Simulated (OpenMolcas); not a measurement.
**Cm³⁺ with 2 ligands (iodide): CASSCF levels and susceptibility**

Aim: the ligand-field states of Cm³⁺ in this surrounding, its lowest levels with spin-orbit coupling and its magnetic susceptibility.

The numbers are computed with OpenMolcas 26.06 (state-averaged CASSCF, spin-orbit coupling by RASSI with atomic mean-field integrals), except any that are marked as measured or tabulated.

### 1 Starting point

```
Species                           : Cm³⁺ (curium, Z = 96, 93 electrons)
Basis                             : ANO-RCC-VTZP [9s8p6d4f2g1h], 206 functions with the ligands
Scalar Hamiltonian                : DKH2, point nucleus
Inactive shells                   : 1s 2s 2p 3s 3p 3d 4s 4p 4d 4f 5s 5p 5d 6s 6p of the metal, and all ligand shells
Active space                      : 7 electrons in 7 orbitals (5f)
Some configurations of this space : 5f7
Orbitals                          : optimised for the highest spin of each parity, averaged over all roots
```

Outer shells as boxes (Hund's rule):

5f7
```
5f [↑ ][↑ ][↑ ][↑ ][↑ ][↑ ][↑ ]
```

Cm³⁺ is taken with 2 ligands (iodide) in linear coordination (D∞h) at 3.03 Å. Ligand basis ANO-RCC-VDZP. The distances are assumed, not relaxed.

```xyz
3

Cm    0.0000    0.0000    0.0000
I     0.0000    0.0000    3.0300
I     0.0000    0.0000   -3.0300
```

The work runs as a chain of OpenMolcas steps in one folder; each step below is one input file. Labels, J, g values, rates, χT and fits are worked out afterwards by a script from the matrices that RASSI stores.

### 2 Basis and integrals

File a.inp:

```
&GATEWAY
Coord
3

Cm 0.0 0.0 0.0
I 0.000000 0.000000 3.030000
I 0.000000 0.000000 -3.030000
Basis=Cm.ANO-RCC-VTZP,I.ANO-RCC-VDZP
Group=XYZ
NoMove
AngMom=0.0 0.0 0.0
AMFI
RICD
&SEWARD
```

Started as:

```sh
OMP_NUM_THREADS=1 MOLCAS_MEM=2457 MOLCAS_PROJECT=a pymolcas a.inp > a.log
```

The log of the run:

```text
Basis set label: CM.ANO-RCC...9S8P6D4F2G1H.

      Electronic valence basis set:
      ------------------
      Associated Effective Charge  96.000000 au
      Associated Actual Charge     96.000000 au
      Nuclear Model: Point charge

      Shell  nPrim  nBasis  Cartesian Spherical Contaminant
         s      26       9        X
         p      23       8        X
         d      17       6                 X
         f      13       4                 X
         g       5       2                 X
         h       3       1                 X
                  Relativistic Douglas-Kroll-Hess integrals:
                    - DKH order of Hamiltonian: 2
                    - DKH order of Properties : 0
                  Atomic mean-field integrals
```

### 3 CASSCF: octets of odd parity, 1 root

File a.inp:

```
&RASSCF
FileOrb=start.orb
Symmetry=2
Spin=8
nActEl=7 0 0
Inactive=48 49
Ras2=0 7
CIRoot=1 1 1
SDav=1
CIMx=300
Iter=150 100
PrWF=0.3
OrbListing=Nothing
MaxOrb=0
LevShft=1.0
>>> COPY $Project.JobIph JOB001
```

start.orb holds start orbitals that the driver prepared beforehand, or those of the step before.

The log of the run:

```text
Wave function specifications:
      -----------------------------

      Number of closed shell electrons         194
      Number of electrons in active shells       7
      Max number of holes in RAS1 space          0
      Max nr of electrons in RAS3 space          0
      Number of inactive orbitals               97
      Number of active orbitals                  7
      Number of secondary orbitals             102
      Spin quantum number                      3.5
      State symmetry                             2
Orbital specifications:
      -----------------------

      Symmetry species                           1   2
                                                ag  au
      Frozen orbitals                            0   0
      Inactive orbitals                         48  49
      Active orbitals                            0   7
      RAS1 orbitals                              0   0
      RAS2 orbitals                              0   7
      RAS3 orbitals                              0   0
      Secondary orbitals                        52  50
      Deleted orbitals                           0   0
      Number of basis functions                100 106
      Number of CSFs                             1
      Number of root(s) required                 1
      Iter CI   SX   CI       RASSCF       Energy    max ROT     max BLB   max BLB  Level Ln srch  Step   QN
          iter iter root      energy       change     param      element    value   shift minimum  type update
 Nr of preliminary CI iterations:   1
      Total energies have been shifted. Add               -45000.00 au
        1   1   12    1  -412.53763069    0.00E+00   6.52E-02   38  72 1  2.33E-01*  1.28   0.00    SX    NO
        2   1   12    1  -412.72512348   -1.87E-01*  5.33E-02   38  72 1  1.72E-01*  1.10   0.00    SX    NO
        3   1   12    1  -412.80572215   -8.06E-02*  3.88E-02   38  72 1  1.23E-01*  1.06   0.00    SX    NO
        4   1   11    1  -412.84373872   -3.80E-02* -2.69E-02   38  72 1  8.30E-02*  1.00   0.00    SX    NO
        5   1   11    1  -412.86210182   -1.84E-02*  3.41E-02   38  72 1  5.48E-02*  0.98   2.50    LS   YES
        6   1   11    1  -412.87455753   -1.25E-02*  2.33E-02   30  61 1 -2.80E-02*  0.94   1.45    QN   YES
        7   1   11    1  -412.87783180   -3.27E-03*  1.12E-02   39  87 2  1.09E-02*  0.92   1.26    QN   YES
        8   1   11    1  -412.87881924   -9.87E-04* -6.96E-03   38  60 1 -8.02E-03*  0.92   1.55    QN   YES
        9   1   10    1  -412.87924686   -4.28E-04* -3.03E-03   38  60 1 -5.41E-03*  0.92   1.28    QN   YES
       10   1   10    1  -412.87935269   -1.06E-04*  2.98E-03   38  60 1 -2.99E-03*  0.92   1.63    QN   YES
       11   1    9    1  -412.87940897   -5.63E-05* -1.57E-03   31  61 2 -1.37E-03*  0.92   1.45    QN   YES
       12   1    9    1  -412.87942731   -1.83E-05* -6.38E-04   39  87 2 -9.28E-04*  0.92   1.42    QN   YES
       13   1    8    1  -412.87943239   -5.08E-06* -3.71E-04   39  87 2 -3.75E-04*  0.92   1.37    QN   YES
       14   1    8    1  -412.87943358   -1.20E-06*  1.97E-04   39  77 2 -2.80E-04*  0.92   1.39    QN   YES
       15   1    7    1  -412.87943387   -2.84E-07*  9.41E-05   39  77 2 -1.60E-04*  0.92   1.36    QN   YES
       16   1    6    1  -412.87943393   -6.43E-08* -5.81E-05   39  77 2 -6.62E-05   0.92   1.58    QN   YES
       17   1    6    1  -412.87943395   -1.90E-08* -8.72E-05   38  60 1  4.29E-05   0.92   2.50    LS   YES
       18   1    7    1  -412.87943394    7.87E-09  -4.10E-05   39  77 2  5.47E-05   0.92   0.33    LS   YES
      Convergence after 18 iterations
       19   1    7    1  -412.87943395   -9.36E-09  -4.10E-05   38  60 1  4.43E-05   0.92   0.33    LS   YES
      Natural orbitals and occupation numbers for root  1
      sym 2:   1.000000   1.000000   1.000000   1.000000   1.000000   1.000000   1.000000
::    RASSCF root number  1 Total energy: -45412.87943395
```

### 4 Reference wave functions, sextets of odd parity, 48 roots

File a.inp:

```
&RASSCF
FileOrb=start.orb
Symmetry=2
Spin=6
nActEl=7 0 0
Inactive=48 49
Ras2=0 7
CIRoot=48 48 1
SDav=48
CIMx=300
Iter=150 100
PrWF=0.3
OrbListing=Nothing
MaxOrb=0
CIOnly
LevShft=1.0
>>> COPY $Project.JobIph JOB002
```

The log of the run:

```text
Wave function specifications:
      -----------------------------

      Number of closed shell electrons         194
      Number of electrons in active shells       7
      Max number of holes in RAS1 space          0
      Max nr of electrons in RAS3 space          0
      Number of inactive orbitals               97
      Number of active orbitals                  7
      Number of secondary orbitals             102
      Spin quantum number                      2.5
      State symmetry                             2
Orbital specifications:
      -----------------------

      Symmetry species                           1   2
                                                ag  au
      Frozen orbitals                            0   0
      Inactive orbitals                         48  49
      Active orbitals                            0   7
      RAS1 orbitals                              0   0
      RAS2 orbitals                              0   7
      RAS3 orbitals                              0   0
      Secondary orbitals                        52  50
      Deleted orbitals                           0   0
      Number of basis functions                100 106
      Number of CSFs                            48
      Number of root(s) required                48
      Iter CI   SX   CI       RASSCF       Energy    max ROT     max BLB   max BLB  Level Ln srch  Step   QN
          iter iter root      energy       change     param      element    value   shift minimum  type update
 Nr of preliminary CI iterations:   1
        1   1    0    0-45412.68361192    0.00E+00   0.00E+00   56  63 2 -1.46E-02*  0.00   0.00    SX    NO
      Natural orbitals and occupation numbers for root  1
      sym 2:   1.000000   1.000000   1.000000   1.000000   1.000000   1.000000   1.000000
      Natural orbitals and occupation numbers for root  2
      sym 2:   1.068411   0.975532   1.142579   0.811552   0.937842   0.977458   1.086626
      Natural orbitals and occupation numbers for root  3
      sym 2:   1.086626   0.975532   0.937842   0.811552   1.142579   0.977458   1.068411
::    RASSCF root number  1 Total energy: -45412.74113519
::    RASSCF root number  2 Total energy: -45412.74081377
::    RASSCF root number  3 Total energy: -45412.74081377
::    RASSCF root number  4 Total energy: -45412.73430330
::    RASSCF root number  5 Total energy: -45412.73430330
::    RASSCF root number  6 Total energy: -45412.73413960
::    RASSCF root number  7 Total energy: -45412.73413960
::    RASSCF root number  8 Total energy: -45412.73388951
::    RASSCF root number  9 Total energy: -45412.73388951
::    RASSCF root number 10 Total energy: -45412.73315531
::    RASSCF root number 11 Total energy: -45412.73315531
::    RASSCF root number 12 Total energy: -45412.73227141
::    RASSCF root number 13 Total energy: -45412.73227141
::    RASSCF root number 14 Total energy: -45412.73137728
::    RASSCF root number 15 Total energy: -45412.73137728
::    RASSCF root number 16 Total energy: -45412.73118743
::    RASSCF root number 17 Total energy: -45412.71837626
::    RASSCF root number 18 Total energy: -45412.71600151
::    RASSCF root number 19 Total energy: -45412.71600151
::    RASSCF root number 20 Total energy: -45412.71360400
::    RASSCF root number 21 Total energy: -45412.71360400
::    RASSCF root number 22 Total energy: -45412.66991317
::    RASSCF root number 23 Total energy: -45412.66991317
::    RASSCF root number 24 Total energy: -45412.66711308
::    RASSCF root number 25 Total energy: -45412.66711308
::    RASSCF root number 26 Total energy: -45412.66540356
::    RASSCF root number 27 Total energy: -45412.66540356
::    RASSCF root number 28 Total energy: -45412.66330134
::    RASSCF root number 29 Total energy: -45412.66279318
::    RASSCF root number 30 Total energy: -45412.66279318
```

CIOnly: the orbitals of an earlier block are kept, and only the CI is solved.

### 5 CASSCF: quartets of odd parity, 162 roots

File a.inp:

```
&RASSCF
FileOrb=start.orb
Symmetry=2
Spin=4
nActEl=7 0 0
Inactive=48 49
Ras2=0 7
CIRoot=162 162 1
SDav=392
CIMx=300
Iter=150 100
PrWF=0.3
OrbListing=Nothing
MaxOrb=0
CIOnly
LevShft=1.0
>>> COPY $Project.JobIph JOB003
```

Started as:

```sh
OMP_NUM_THREADS=1 MOLCAS_MEM=2457 MOLCAS_PROJECT=a pymolcas a.inp > a.log
```

The log of the run:

```text
Wave function specifications:
      -----------------------------

      Number of closed shell electrons         194
      Number of electrons in active shells       7
      Max number of holes in RAS1 space          0
      Max nr of electrons in RAS3 space          0
      Number of inactive orbitals               97
      Number of active orbitals                  7
      Number of secondary orbitals             102
      Spin quantum number                      1.5
      State symmetry                             2
Orbital specifications:
      -----------------------

      Symmetry species                           1   2
                                                ag  au
      Frozen orbitals                            0   0
      Inactive orbitals                         48  49
      Active orbitals                            0   7
      RAS1 orbitals                              0   0
      RAS2 orbitals                              0   7
      RAS3 orbitals                              0   0
      Secondary orbitals                        52  50
      Deleted orbitals                           0   0
      Number of basis functions                100 106
      Number of CSFs                           392
      Number of root(s) required               162
      Iter CI   SX   CI       RASSCF       Energy    max ROT     max BLB   max BLB  Level Ln srch  Step   QN
          iter iter root      energy       change     param      element    value   shift minimum  type update
 Nr of preliminary CI iterations:   1
        1   1    0    0-45412.62134244    0.00E+00   0.00E+00   50  57 2 -2.35E-02*  0.00   0.00    SX    NO
      Natural orbitals and occupation numbers for root  1
      sym 2:   1.000000   1.000000   1.000000   1.000000   1.000000   1.000000   1.000000
      Natural orbitals and occupation numbers for root  2
      sym 2:   1.000000   1.000000   1.000000   1.000000   1.000000   1.000000   1.000000
      Natural orbitals and occupation numbers for root  3
      sym 2:   1.000000   1.084370   0.915630   1.000000   0.915630   1.084370   1.000000
::    RASSCF root number  1 Total energy: -45412.65532774
::    RASSCF root number  2 Total energy: -45412.65532774
::    RASSCF root number  3 Total energy: -45412.65477371
::    RASSCF root number  4 Total energy: -45412.65477371
::    RASSCF root number  5 Total energy: -45412.65433782
::    RASSCF root number  6 Total energy: -45412.65433782
::    RASSCF root number  7 Total energy: -45412.65394947
::    RASSCF root number  8 Total energy: -45412.65394947
::    RASSCF root number  9 Total energy: -45412.65354536
::    RASSCF root number 10 Total energy: -45412.65354536
::    RASSCF root number 11 Total energy: -45412.65317333
::    RASSCF root number 12 Total energy: -45412.65317333
::    RASSCF root number 13 Total energy: -45412.65290933
::    RASSCF root number 14 Total energy: -45412.65290933
::    RASSCF root number 15 Total energy: -45412.65276232
::    RASSCF root number 16 Total energy: -45412.65276232
::    RASSCF root number 17 Total energy: -45412.65268899
::    RASSCF root number 18 Total energy: -45412.65268899
::    RASSCF root number 19 Total energy: -45412.65265282
::    RASSCF root number 20 Total energy: -45412.65265282
::    RASSCF root number 21 Total energy: -45412.65264076
::    RASSCF root number 22 Total energy: -45412.65264073
::    RASSCF root number 23 Total energy: -45412.65264073
::    RASSCF root number 24 Total energy: -45412.65228211
::    RASSCF root number 25 Total energy: -45412.65228211
::    RASSCF root number 26 Total energy: -45412.65179638
::    RASSCF root number 27 Total energy: -45412.64471294
::    RASSCF root number 28 Total energy: -45412.64471294
::    RASSCF root number 29 Total energy: -45412.64393638
::    RASSCF root number 30 Total energy: -45412.64393638
```

CIOnly: the orbitals of an earlier block are kept, and only the CI is solved.

(Part 1 of 2 ends here.)

Timing: the OpenMolcas run behind this (3 atoms in its input) took 2 min of wall time on one thread of Arm Neoverse V2. The host was shared with other jobs, which can slow a run.
